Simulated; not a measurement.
# Cd2Se3S: from a guess to a relaxed structure, part 2 of 4

Where does this trial cell of Cd2Se3S go when cell and atoms are let free?

DFT PBE, scalar-relativistic, plane waves, PAW. The steps go on from the part before.

## 3. Coarse relaxation

input.yaml, as its differences from that of step 2:

```diff
@@ -25 +25,6 @@
   eigenvalues: true
+relax:
+  adjacent_minimum: "off"
+  f_tol: 0.04
+  max_steps: 70
+  cell: { stress_tol: 0.4 }
```

Launch:

```console
$ dft run input.yaml --threads 1 --pin off --max-ram 2560MiB --backend cpu --events-out ev --progress --plain --runs-dir out
```

The log of the run:

```text
Warning: RAYON_NUM_THREADS=1 ignored (pool sized by the plan → 1); use --threads N
Engine: dft, aarch64-unknown-linux-gnu
Pseudopotentials: kind: paw
Pseudopotential: Cd, paw, valence charge 20, recommended cutoff 420 eV (normal), Cd.paw
Pseudopotential: Se, paw, valence charge 16, recommended cutoff 420 eV (normal), Se.paw
Pseudopotential: S, paw, valence charge 6, recommended cutoff 420 eV (normal), S.paw
Functional definition: PBE
  parameter kappa = 0.804
  parameter beta = 0.06672455060314922
  exchange = pbe_x(kappa = kappa, mu = beta*pi^2/3)
  correlation = pbe_c(beta = beta)
Crystal: 6 atoms, lattice volume = 146.804 Å³
Basis set: ecut = 420 eV, 2785 PW (Γ), exchange–correlation on 90×90×54 points (8 copies of the dense FFT grid, shifted against one another)
Bands: 57, of which v1, the nominal top of the filled ones, is band 47 counted from 1 (46 counted from 0)
Symmetry: 24 space group operations
Space group: P6/mmm (ITA 191), of the structure as read, at distance tolerance 5.3e-5 Å
k-points: 9 of 36
Non-local potential: Cd, projectors of the file, l = 0: 3, l = 1: 2, l = 2: 2, l = 3: 1
Non-local potential: Se, projectors of the file, l = 0: 2, l = 1: 2, l = 2: 3, l = 3: 1
Non-local potential: S, projectors of the file, l = 0: 2, l = 1: 2, l = 2: 2
PAW form: soft (Blöchl's): semilocal exchange-correlation on the pseudo side does not see the compensation charge
PAW one-centre angular grid: Cd, 590 points (default); XC on 64 Gauss nodes
PAW one-centre angular grid: Se, 590 points (default); XC on 64 Gauss nodes
PAW one-centre angular grid: S, 110 points (default); XC on 64 Gauss nodes
Initial density: superposition of atomic densities (neutral atoms: chi_scale 0, normalization atom), corrected by the library's trained network
Initial wavefunctions: pseudopotential atomic-orbital guess
Functional: x = pbe(κ = 0.804, μ = 0.2195149727645171), c = pbe(β = 0.06672455060314922)
SCF iter   1: F=—  HF=-33815.390062 eV  |F-HF|=—  |Δ(HF+E_count)|=         —  Δρ=2.93e-3  dr2=2.96e-2  ethr=1.77e-3  ⟨swp⟩=6.3  Hψ=1814  notcnv=0  defer=9
preconditioner: auto → LDOS  [metal: Δε(μ)=0.040 eV  Ē_g=11.227 eV  σ=0.100 eV  W_gap=0.22  n_scr=44 (ndim 8)  ℏωp=21.2 eV  f_vac=0.026  D(μ)=13.85/eV (n_scr^D=178)  β→1.0]
SCF iter   2: F=—  HF=-33815.389963 eV  |F-HF|=—  |Δ(HF+E_count)|=   9.90e-5  Δρ=2.32e-3  dr2=5.75e-3  ethr=3.15e-5  ⟨swp⟩=2.0  Hψ=772  notcnv=0  defer=10
SCF iter   3: F=—  HF=-33815.388838 eV  |F-HF|=—  |Δ(HF+E_count)|=   1.12e-3  Δρ=7.53e-4  dr2=1.25e-3  ethr=6.12e-6  ⟨swp⟩=2.0  Hψ=714  notcnv=0  defer=10
SCF iter   4: F=—  HF=-33815.388747 eV  |F-HF|=—  |Δ(HF+E_count)|=   9.10e-5  Δρ=3.30e-4  dr2=5.73e-4  ethr=1.33e-6  ⟨swp⟩=2.0  Hψ=497  notcnv=0  defer=10
SCF iter   5: F=—  HF=-33815.388722 eV  |F-HF|=—  |Δ(HF+E_count)|=   2.49e-5  Δρ=1.57e-4  dr2=1.29e-4  ethr=6.10e-7  ⟨swp⟩=1.0  Hψ=488  notcnv=0  defer=10
SCF iter   6: F=—  HF=-33815.388719 eV  |F-HF|=—  |Δ(HF+E_count)|=   2.99e-6  Δρ=6.39e-5  dr2=1.84e-5  ethr=1.37e-7  ⟨swp⟩=1.0  Hψ=488  notcnv=0  defer=10
SCF iter   7: F=—  HF=-33815.388806 eV  |F-HF|=—  |Δ(HF+E_count)|=   8.71e-5  Δρ=2.13e-5  dr2=1.06e-6  ethr=1.95e-8  ⟨swp⟩=1.9  Hψ=718  notcnv=0  defer=10
SCF iter   8: F=—  HF=-33815.388806 eV  |F-HF|=—  |Δ(HF+E_count)|=   4.21e-9  Δρ=1.03e-5  dr2=4.55e-7  ethr=1.12e-9  ⟨swp⟩=2.2  Hψ=759  notcnv=0  defer=10
SCF iter   9: F=-33815.388806 eV  HF=-33815.388806 eV  |F-HF|=9.97e-10  |Δ(HF+E_count)|=   1.07e-8  Δρ=2.54e-6  dr2=9.42e-9  ethr=1.06e-10  ⟨swp⟩=8.2  Hψ=2237  notcnv=0
SCF 1 converged in 9 iterations: F = -33815.388806 eV  dr2 = 9.42e-9
relax step   1: F+E_penalty+E_count = -33815.38880593 eV  Δ(F+E_penalty+E_count) = +0.000e0 eV  max|allowed force component| = 6.322e-17 eV/Å  Δτ_max = 0.0000 Å  P = +4.119 GPa  Ω = 146.804 Å³  (9 SCF iters, dr2 threshold 1.00e-7 eV, accepted)
Crystal: 6 atoms, lattice volume = 156.246 Å³
Basis set: ecut = 420 eV, 3037 PW (Γ), exchange–correlation on 90×90×54 points (8 copies of the dense FFT grid, shifted against one another)
Initial density: handed on by an earlier stage of this run
Initial wavefunctions: those handed on with the density
iter 1 solved again at ethr=7.38e-6 eV; its pass at ethr=3.10e-3 eV (dr2=6.94e-3 eV) is discarded
SCF iter   1: F=—  HF=-33815.606248 eV  |F-HF|=—  |Δ(HF+E_count)|=         —  Δρ=2.09e-3  dr2=6.52e-3  ethr=7.38e-6  ⟨swp⟩=2.4  Hψ=2693  notcnv=0
preconditioner: auto → LDOS  [metal: Δε(μ)=0.056 eV  Ē_g=10.853 eV  σ=0.100 eV  W_gap=0.29  n_scr=44 (ndim 8)  ℏωp=20.6 eV  f_vac=0.036  D(μ)=11.36/eV (n_scr^D=124)  β→1.0]
SCF iter   2: F=—  HF=-33815.605273 eV  |F-HF|=—  |Δ(HF+E_count)|=   9.75e-4  Δρ=8.45e-4  dr2=1.38e-3  ethr=6.94e-6  ⟨swp⟩=2.0  Hψ=794  notcnv=0
SCF iter   3: F=—  HF=-33815.604910 eV  |F-HF|=—  |Δ(HF+E_count)|=   3.63e-4  Δρ=4.51e-4  dr2=3.08e-4  ethr=1.47e-6  ⟨swp⟩=2.0  Hψ=887  notcnv=0
SCF iter   4: F=—  HF=-33815.604912 eV  |F-HF|=—  |Δ(HF+E_count)|=   2.07e-6  Δρ=1.26e-4  dr2=6.78e-5  ethr=3.28e-7  ⟨swp⟩=2.0  Hψ=787  notcnv=0
SCF iter   5: F=—  HF=-33815.604913 eV  |F-HF|=—  |Δ(HF+E_count)|=   5.51e-7  Δρ=8.05e-5  dr2=3.29e-5  ethr=7.21e-8  ⟨swp⟩=1.0  Hψ=513  notcnv=0
SCF iter   6: F=—  HF=-33815.604910 eV  |F-HF|=—  |Δ(HF+E_count)|=   3.05e-6  Δρ=4.89e-5  dr2=7.56e-6  ethr=3.50e-8  ⟨swp⟩=1.0  Hψ=513  notcnv=0
SCF iter   7: F=—  HF=-33815.604909 eV  |F-HF|=—  |Δ(HF+E_count)|=   8.75e-7  Δρ=2.16e-5  dr2=1.02e-6  ethr=8.04e-9  ⟨swp⟩=2.0  Hψ=582  notcnv=0
SCF iter   8: F=-33815.604909 eV  HF=-33815.604909 eV  |F-HF|=4.22e-10  |Δ(HF+E_count)|=   5.43e-8  Δρ=3.32e-6  dr2=2.49e-8  ethr=6.38e-10  ⟨swp⟩=5.7  Hψ=1949  notcnv=0
SCF 2 converged in 8 iterations: F = -33815.604909 eV  dr2 = 2.49e-8
relax step   2: F+E_penalty+E_count = -33815.60490883 eV  Δ(F+E_penalty+E_count) = -2.161e-1 eV  max|allowed force component| = 1.149e-16 eV/Å  Δτ_max = 0.0000 Å  P = +0.125 GPa  Ω = 156.246 Å³  energy of the carried Pulay correction = -1.718e-3 eV  (8 SCF iters, dr2 threshold 6.00e-7 eV, accepted)
Crystal: 6 atoms, lattice volume = 155.915 Å³
Basis set: ecut = 420 eV, 3013 PW (Γ), exchange–correlation on 90×90×54 points (8 copies of the dense FFT grid, shifted against one another)
iter 1 solved again at ethr=3.16e-5 eV; its pass at ethr=3.10e-3 eV (dr2=2.97e-2 eV) is discarded
SCF iter   1: F=—  HF=-33815.656626 eV  |F-HF|=—  |Δ(HF+E_count)|=         —  Δρ=2.62e-3  dr2=2.98e-2  ethr=3.16e-5  ⟨swp⟩=2.1  Hψ=2678  notcnv=0
preconditioner: auto → LDOS  [metal: Δε(μ)=0.064 eV  Ē_g=10.826 eV  σ=0.100 eV  W_gap=0.35  n_scr=44 (ndim 8)  ℏωp=20.6 eV  f_vac=0.037  D(μ)=12.93/eV (n_scr^D=154)  β→1.0]
SCF iter   2: F=—  HF=-33815.654715 eV  |F-HF|=—  |Δ(HF+E_count)|=   1.91e-3  Δρ=1.64e-3  dr2=1.11e-2  ethr=3.16e-5  ⟨swp⟩=1.1  Hψ=514  notcnv=0
SCF iter   3: F=—  HF=-33815.654235 eV  |F-HF|=—  |Δ(HF+E_count)|=   4.79e-4  Δρ=1.61e-3  dr2=8.54e-3  ethr=1.18e-5  ⟨swp⟩=1.1  Hψ=514  notcnv=0
SCF iter   4: F=—  HF=-33815.653598 eV  |F-HF|=—  |Δ(HF+E_count)|=   6.37e-4  Δρ=7.28e-4  dr2=1.56e-3  ethr=9.08e-6  ⟨swp⟩=1.0  Hψ=513  notcnv=0
SCF iter   5: F=—  HF=-33815.653406 eV  |F-HF|=—  |Δ(HF+E_count)|=   1.91e-4  Δρ=2.31e-4  dr2=1.61e-4  ethr=1.66e-6  ⟨swp⟩=2.0  Hψ=626  notcnv=0
SCF iter   6: F=—  HF=-33815.653433 eV  |F-HF|=—  |Δ(HF+E_count)|=   2.65e-5  Δρ=5.67e-5  dr2=6.36e-6  ethr=1.71e-7  ⟨swp⟩=1.7  Hψ=541  notcnv=0
SCF iter   7: F=-33815.653437 eV  HF=-33815.653437 eV  |F-HF|=1.08e-7  |Δ(HF+E_count)|=   4.20e-6  Δρ=1.74e-5  dr2=4.65e-7  ethr=6.38e-10  ⟨swp⟩=6.3  Hψ=2481  notcnv=0
SCF 3 converged in 7 iterations: F = -33815.653437 eV  dr2 = 4.65e-7
relax step   3: F+E_penalty+E_count = -33815.65343725 eV  Δ(F+E_penalty+E_count) = -4.853e-2 eV  max|allowed force component| = 5.243e-17 eV/Å  Δτ_max = 0.0000 Å  P = -0.218 GPa  Ω = 155.915 Å³  energy of the carried Pulay correction = -1.702e-3 eV  (7 SCF iters, dr2 threshold 6.00e-7 eV, accepted)
Crystal: 6 atoms, lattice volume = 152.512 Å³
Basis set: ecut = 420 eV, 3003 PW (Γ), exchange–correlation on 90×90×54 points (8 copies of the dense FFT grid, shifted against one another)
iter 1 solved again at ethr=9.75e-4 eV; its pass at ethr=3.10e-3 eV (dr2=9.16e-1 eV) is discarded
SCF iter   1: F=—  HF=-33815.756598 eV  |F-HF|=—  |Δ(HF+E_count)|=         —  Δρ=1.38e-2  dr2=9.16e-1  ethr=9.75e-4  ⟨swp⟩=2.2  Hψ=2781  notcnv=0
preconditioner: auto → LDOS  [metal: Δε(μ)=0.027 eV  Ē_g=10.843 eV  σ=0.100 eV  W_gap=0.15  n_scr=44 (ndim 8)  ℏωp=20.8 eV  f_vac=0.036  D(μ)=16.39/eV (n_scr^D=228)  β→1.0]
SCF iter   2: F=—  HF=-33815.731831 eV  |F-HF|=—  |Δ(HF+E_count)|=   2.48e-2  Δρ=7.97e-3  dr2=3.08e-1  ethr=9.75e-4  ⟨swp⟩=2.0  Hψ=534  notcnv=0
SCF iter   3: F=—  HF=-33815.712249 eV  |F-HF|=—  |Δ(HF+E_count)|=   1.96e-2  Δρ=6.66e-3  dr2=1.48e-1  ethr=3.27e-4  ⟨swp⟩=1.4  Hψ=601  notcnv=0
SCF iter   4: F=—  HF=-33815.703803 eV  |F-HF|=—  |Δ(HF+E_count)|=   8.45e-3  Δρ=1.83e-3  dr2=1.34e-2  ethr=1.57e-4  ⟨swp⟩=1.1  Hψ=599  notcnv=0  defer=1
SCF iter   5: F=—  HF=-33815.702367 eV  |F-HF|=—  |Δ(HF+E_count)|=   1.44e-3  Δρ=5.10e-4  dr2=1.12e-3  ethr=1.43e-5  ⟨swp⟩=1.9  Hψ=663  notcnv=0  defer=1
SCF iter   6: F=—  HF=-33815.702385 eV  |F-HF|=—  |Δ(HF+E_count)|=   1.76e-5  Δρ=1.12e-4  dr2=1.91e-5  ethr=1.20e-6  ⟨swp⟩=2.0  Hψ=643  notcnv=0  defer=1
SCF iter   7: F=—  HF=-33815.702497 eV  |F-HF|=—  |Δ(HF+E_count)|=   1.12e-4  Δρ=2.99e-5  dr2=1.90e-6  ethr=2.03e-8  ⟨swp⟩=2.0  Hψ=871  notcnv=0  defer=1
SCF iter   8: F=—  HF=-33815.702498 eV  |F-HF|=—  |Δ(HF+E_count)|=   9.06e-7  Δρ=2.06e-5  dr2=1.68e-6  ethr=6.38e-10  ⟨swp⟩=10.3  Hψ=2876  notcnv=0
SCF iter   9: F=-33815.702498 eV  HF=-33815.702498 eV  |F-HF|=2.25e-8  |Δ(HF+E_count)|=   9.19e-8  Δρ=6.01e-6  dr2=5.26e-8  ethr=6.38e-10  ⟨swp⟩=4.7  Hψ=2185  notcnv=0
SCF 4 converged in 9 iterations: F = -33815.702498 eV  dr2 = 5.26e-8
relax step   4: F+E_penalty+E_count = -33815.70249777 eV  Δ(F+E_penalty+E_count) = -4.906e-2 eV  max|allowed force component| = 2.698e-17 eV/Å  Δτ_max = 0.0000 Å  P = -0.323 GPa  Ω = 152.512 Å³  energy of the carried Pulay correction = -1.191e-3 eV  (9 SCF iters, dr2 threshold 6.00e-7 eV, accepted)
Crystal: 6 atoms, lattice volume = 150.303 Å³
Basis set: ecut = 420 eV, 2943 PW (Γ), exchange–correlation on 90×90×54 points (8 copies of the dense FFT grid, shifted against one another)
iter 1 solved again at ethr=1.88e-4 eV; its pass at ethr=3.10e-3 eV (dr2=1.76e-1 eV) is discarded
SCF iter   1: F=—  HF=-33815.719114 eV  |F-HF|=—  |Δ(HF+E_count)|=         —  Δρ=5.84e-3  dr2=1.76e-1  ethr=1.88e-4  ⟨swp⟩=2.2  Hψ=2689  notcnv=0
preconditioner: auto → LDOS  [metal: Δε(μ)=0.020 eV  Ē_g=10.848 eV  σ=0.100 eV  W_gap=0.11  n_scr=44 (ndim 8)  ℏωp=21.0 eV  f_vac=0.037  D(μ)=16.40/eV (n_scr^D=228)  β→1.0]
SCF iter   2: F=—  HF=-33815.712786 eV  |F-HF|=—  |Δ(HF+E_count)|=   6.33e-3  Δρ=3.43e-3  dr2=5.76e-2  ethr=1.87e-4  ⟨swp⟩=1.1  Hψ=515  notcnv=0
SCF iter   3: F=—  HF=-33815.709931 eV  |F-HF|=—  |Δ(HF+E_count)|=   2.86e-3  Δρ=3.09e-3  dr2=3.06e-2  ethr=6.13e-5  ⟨swp⟩=1.0  Hψ=513  notcnv=0
SCF iter   4: F=—  HF=-33815.708323 eV  |F-HF|=—  |Δ(HF+E_count)|=   1.61e-3  Δρ=1.12e-3  dr2=3.45e-3  ethr=3.25e-5  ⟨swp⟩=1.3  Hψ=519  notcnv=0
SCF iter   5: F=—  HF=-33815.707911 eV  |F-HF|=—  |Δ(HF+E_count)|=   4.12e-4  Δρ=1.85e-4  dr2=8.32e-5  ethr=3.67e-6  ⟨swp⟩=1.8  Hψ=610  notcnv=0
SCF iter   6: F=—  HF=-33815.708199 eV  |F-HF|=—  |Δ(HF+E_count)|=   2.88e-4  Δρ=4.58e-5  dr2=6.83e-6  ethr=8.85e-8  ⟨swp⟩=2.0  Hψ=762  notcnv=0
SCF iter   7: F=—  HF=-33815.708199 eV  |F-HF|=—  |Δ(HF+E_count)|=   3.53e-7  Δρ=1.27e-5  dr2=3.56e-7  ethr=4.47e-10  ⟨swp⟩=7.2  Hψ=2994  notcnv=0
SCF iter   8: F=-33815.708199 eV  HF=-33815.708199 eV  |F-HF|=1.78e-9  |Δ(HF+E_count)|=   3.35e-7  Δρ=5.85e-6  dr2=4.80e-8  ethr=3.79e-10  ⟨swp⟩=5.4  Hψ=1966  notcnv=0
SCF 5 converged in 8 iterations: F = -33815.708199 eV  dr2 = 4.80e-8
relax step   5: F+E_penalty+E_count = -33815.70819899 eV  Δ(F+E_penalty+E_count) = -5.701e-3 eV  max|allowed force component| = 3.903e-17 eV/Å  Δτ_max = 0.0000 Å  P = -0.032 GPa  Ω = 150.303 Å³  energy of the carried Pulay correction = -8.246e-4 eV  (8 SCF iters, dr2 threshold 4.20e-7 eV, accepted)
Basis set: ecut = 420 eV, 2943 PW (Γ), exchange–correlation on 90×90×60 points (8 copies of the dense FFT grid, shifted against one another)
Initial wavefunctions: pseudopotential atomic-orbital guess (no wavefunctions were taken with the density)
iter 1 solved again at ethr=1.43e-7 eV; its pass at ethr=3.10e-3 eV (dr2=1.34e-4 eV) is discarded
SCF iter   1: F=—  HF=-33815.705395 eV  |F-HF|=—  |Δ(HF+E_count)|=         —  Δρ=8.12e-4  dr2=2.79e-5  ethr=1.43e-7  ⟨swp⟩=3.0  Hψ=3005  notcnv=0
preconditioner: auto → LDOS  [metal: Δε(μ)=0.013 eV  Ē_g=10.876 eV  σ=0.100 eV  W_gap=0.08  n_scr=44 (ndim 8)  ℏωp=21.0 eV  f_vac=0.036  D(μ)=15.47/eV (n_scr^D=202)  β→1.0]
SCF iter   2: F=—  HF=-33815.711786 eV  |F-HF|=—  |Δ(HF+E_count)|=   6.39e-3  Δρ=8.79e-5  dr2=8.63e-6  ethr=2.97e-8  ⟨swp⟩=2.0  Hψ=942  notcnv=0
SCF iter   3: F=—  HF=-33815.711799 eV  |F-HF|=—  |Δ(HF+E_count)|=   1.34e-5  Δρ=4.68e-5  dr2=1.78e-6  ethr=9.19e-9  ⟨swp⟩=2.0  Hψ=924  notcnv=0
SCF iter   4: F=—  HF=-33815.711799 eV  |F-HF|=—  |Δ(HF+E_count)|=   3.51e-7  Δρ=1.02e-5  dr2=8.09e-8  ethr=1.90e-9  ⟨swp⟩=2.0  Hψ=843  notcnv=0
SCF iter   5: F=—  HF=-33815.711799 eV  |F-HF|=—  |Δ(HF+E_count)|=   2.06e-7  Δρ=3.05e-6  dr2=1.71e-8  ethr=8.60e-11  ⟨swp⟩=2.2  Hψ=891  notcnv=0
SCF iter   6: F=-33815.711799 eV  HF=-33815.711799 eV  |F-HF|=1.30e-9  |Δ(HF+E_count)|=   4.03e-9  Δρ=6.41e-7  dr2=1.75e-9  ethr=4.09e-12  ⟨swp⟩=5.3  Hψ=1878  notcnv=0
SCF 6 converged in 6 iterations: F = -33815.711799 eV  dr2 = 1.75e-9
relax step   6: F+E_penalty+E_count = -33815.71179918 eV  Δ(F+E_penalty+E_count) = -3.600e-3 eV  max|allowed force component| = 6.399e-17 eV/Å  Δτ_max = 0.0000 Å  P = +0.028 GPa  Ω = 150.303 Å³  stress off target by 2.10e-1 GPa  SCF on the basis re-selected at this cell (its energy is not comparable with the rows above)  (6 SCF iters)
basis re-selected at this cell: Δ(F+E_penalty+E_count) = -3.600e-3 eV, ΔP = +0.061 GPa vs the last step (what re-selecting the basis moved, of the pressure what is left beyond the Pulay correction that the steps carried, after the strain that the cell walked since its last selection, with what the two solves' SCF thresholds leave and, on support functions, any second-order correction that the steps lacked; it is no measure of the basis error at this ecutwfc). The dense FFT grid was sized anew with the basis: this SCF ran on 45×45×30 points, the steps before it on 45×45×27, so part of this shift can come from that change (see relax.cell in the input reference). This SCF's stress stands 2.10e-1 GPa from its target on what of the cell is left free (relax.cell.stress_tol is 4.00e-1 GPa) and its largest allowed force component is 6.40e-17 eV/Å (relax.f_tol is 4.00e-2 eV/Å): within both
SCF converged after 6 iterations
Free energy (F): -33815.711799 eV
Harris-Foulkes:  -33815.711799 eV  (|F-HF|=1.30e-9)
Internal energy: -33815.634443 eV  (E = F + TS)
E sigma→0 (E₀):  -33815.673121 eV
Entropy (-TS):   -0.077356 eV (-12.893 meV/atom)
Fermi energy:    7.965327 eV
--- Per-component energies (eV) ---
  E_band       = -2159.930748
  E_kinetic    = 1463.038869
  E_local      = -16028.793174  (includes V_loc(G=0)·N_el)
  E_nonlocal   = -1687.804389
  E_hartree    = 7672.311535
  E_xc         = -757.382922
  E_vxc        = -817.340099  (∫ρ·V_xc dr)
  E_paw        = -14503.283046  (= ΣΔE_a)
  E_vpaw       = -433.656533  (= ΣTr[D̂ρ^β])
  E_aug_tail   = -0.001668  (compensation charges beyond the density's cutoff)
  E_ewald      = -9973.719648
  E_smearing   = -0.077356  (= −TS)
  E_closure    = -0.000000  (closes the sum)
  Σ components = -33815.711799   (vs F -33815.711799, Δ=0.00e0)
--- Forces (eV/Å), atoms counted from 1 ---
  atom   1  Cd    -0.00000000     0.00000000    -0.00000000
  atom   2  Cd     0.00000000    -0.00000000     0.00000000
  atom   3  Se     0.00000000    -0.00000000     0.00000000
  atom   4  Se     0.00000000     0.00000000     0.00000000
  atom   5  Se     0.00000000     0.00000000     0.00000000
  atom   6  S      0.00000000    -0.00000000     0.00000000
  max |Σ_I F_I| component: 4.63e-18 eV/Å
--- Stress (GPa, compression-positive) ---
       -0.062693      -0.000000       0.000000
       -0.000000      -0.062693      -0.000000
        0.000000      -0.000000       0.209721
  P = ⅓ Tr σ = 0.0281 GPa (0.281 kbar)
--- Band table (eV; the first three rows and the last of 9) ---
  k-point 0: bands = ["-94.4223", "-94.4223", "-55.4983", "-55.4983", "-55.4968", "-55.4968", "-55.4849", "-55.4847", "-39.7269", "-39.7216", "-39.7216", "-39.7059", "-39.7041", "-39.7041", "-39.7040", "-39.7040", "-39.6980", "-39.6422", "-39.6411", "-39.6411", "-39.6401", "-39.6401", "-39.6393", "-5.9771", "-4.0593", "-4.0593", "-2.6358", "-0.8520", "-0.6373", "-0.6373", "-0.3652", "-0.3652", "-0.3470", "-0.3142", "-0.3142", "-0.2663", "-0.2663", "2.4017", "4.4254", "4.4254", "4.4831", "7.1478", "7.3902", "7.3902", "7.7669", "7.7669", "7.9863", "8.8869", "9.2811", "9.2811", "11.3405", "11.3405", "11.7724", "11.8363", "13.5851", "15.6221", "15.8740"]
  k-point 1: bands = ["-94.4223", "-94.4222", "-55.4983", "-55.4983", "-55.4968", "-55.4968", "-55.4850", "-55.4848", "-39.7268", "-39.7216", "-39.7216", "-39.7060", "-39.7040", "-39.7040", "-39.7040", "-39.7040", "-39.6980", "-39.6421", "-39.6411", "-39.6411", "-39.6401", "-39.6401", "-39.6393", "-5.8010", "-4.1049", "-4.1049", "-2.6410", "-0.5972", "-0.5135", "-0.5135", "-0.4474", "-0.4474", "-0.3636", "-0.2990", "-0.2990", "-0.1319", "-0.1319", "2.3617", "2.8373", "4.7982", "4.7982", "6.0864", "6.0864", "7.4062", "7.4947", "7.4947", "8.4537", "8.9495", "9.2937", "9.2937", "9.9782", "13.3785", "13.3785", "14.2278", "14.2847", "14.2847", "15.9153"]
  k-point 2: bands = ["-94.4223", "-94.4222", "-55.4983", "-55.4983", "-55.4968", "-55.4968", "-55.4851", "-55.4848", "-39.7268", "-39.7216", "-39.7216", "-39.7061", "-39.7040", "-39.7040", "-39.7040", "-39.7040", "-39.6980", "-39.6421", "-39.6411", "-39.6411", "-39.6401", "-39.6401", "-39.6393", "-5.6010", "-4.1478", "-4.1478", "-2.6649", "-0.5231", "-0.5231", "-0.4507", "-0.4507", "-0.3996", "-0.2954", "-0.2856", "-0.2856", "0.1008", "0.1008", "1.9363", "2.2972", "5.1539", "5.1539", "5.3208", "5.3208", "6.9688", "6.9688", "6.9929", "7.1423", "9.0145", "9.4687", "9.4687", "13.4997", "13.4997", "13.5201", "13.6567", "15.4902", "15.4902", "16.6689"]
  k-point 8: bands = ["-94.4223", "-94.4223", "-55.4984", "-55.4976", "-55.4976", "-55.4967", "-55.4849", "-55.4849", "-39.7241", "-39.7241", "-39.7213", "-39.7051", "-39.7051", "-39.7043", "-39.7040", "-39.7011", "-39.7011", "-39.6416", "-39.6416", "-39.6411", "-39.6401", "-39.6397", "-39.6397", "-4.9655", "-4.9655", "-4.1917", "-2.6243", "-0.5134", "-0.4693", "-0.4131", "-0.4131", "-0.3711", "-0.3711", "-0.3236", "-0.3236", "-0.1792", "0.0889", "2.7521", "2.7521", "4.8767", "4.8767", "5.1040", "5.2447", "7.3844", "7.3844", "7.6150", "7.6150", "8.0179", "8.3456", "10.3512", "10.3512", "13.4132", "14.7049", "14.7231", "14.7231", "15.8205", "15.8205"]
--- Relaxed structure (5 steps of the walk, 5 accepted, 1 SCFs on fresh bases) ---
  F+E_penalty+E_count = -33815.71179918 eV   max|allowed force component| = 6.399e-17 eV/Å   (the final SCF, on the basis selected at the relaxed cell)
  cell:  # Å, volume = 150.3027 Å³
    - [6.311516492337821, 2.7341616794828935e-9, 1.9462728723111195e-33]
    - [-3.155758248536764, 5.465933617401925, -1.2540567285923365e-33]
    - [4.64560291641432e-34, -1.858241166565728e-34, 4.3568118364487605]
  atoms:
    - { symbol: Cd, position: [0.3333333333333334, 0.6666666666666666, 4.3487931371046604e-34] }
    - { symbol: Cd, position: [0.6666666666666667, 0.3333333333333333, 1.6212721242257259e-34] }
    - { symbol: Se, position: [0.5, -5.169878826756584e-26, 0.5] }
    - { symbol: Se, position: [0.5000000000000001, 0.5000000000000001, 0.5] }
    - { symbol: Se, position: [-2.830339492140093e-35, 0.5, 0.5] }
    - { symbol: S, position: [1.2519113463466235e-34, -1.325636592043138e-34, 1.7079852200108934e-35] }
```

It took 38 s on 1 thread of Arm Neoverse V1, shared host; peak memory 0.43 GiB.

Relaxation path:

| step | E - E(step 1) (eV/cell) | largest force component (eV/Å) | pressure (GPa) | volume (Å³) |
| --- | --- | --- | --- | --- |
| 1 | 0.0000 | 0.0000 | 4.12 | 146.80 |
| 2 | -0.2161 | 0.0000 | 0.12 | 156.25 |
| 3 | -0.2646 | 0.0000 | -0.22 | 155.91 |
| 4 | -0.3137 | 0.0000 | -0.32 | 152.51 |
| 5 | -0.3194 | 0.0000 | -0.03 | 150.30 |
| 6 | -0.3230 | 0.0000 | 0.03 | 150.30 |

Step 1 is the start. Step 6 repeats the geometry before it on a plane-wave basis chosen anew for that cell, so its energy need not be comparable with the rows above.

|  | before | after | change |
| --- | --- | --- | --- |
| a (Å) | 6.664 | 6.312 | -5.3 % |
| b (Å) | 6.664 | 6.312 | -5.3 % |
| c (Å) | 3.817 | 4.357 | +14.1 % |
| volume (Å³/atom) | 24.47 | 25.05 | +2.4 % |
| shortest distance (Å) | 2.710 | 2.840 | +4.8 % |
| space group (0.01 Å) | P6/mmm | P6/mmm | same |

The run keeps the 24 symmetry operations of the start, so it could not have lowered the symmetry.

(Part 2 of 4 ends here.)
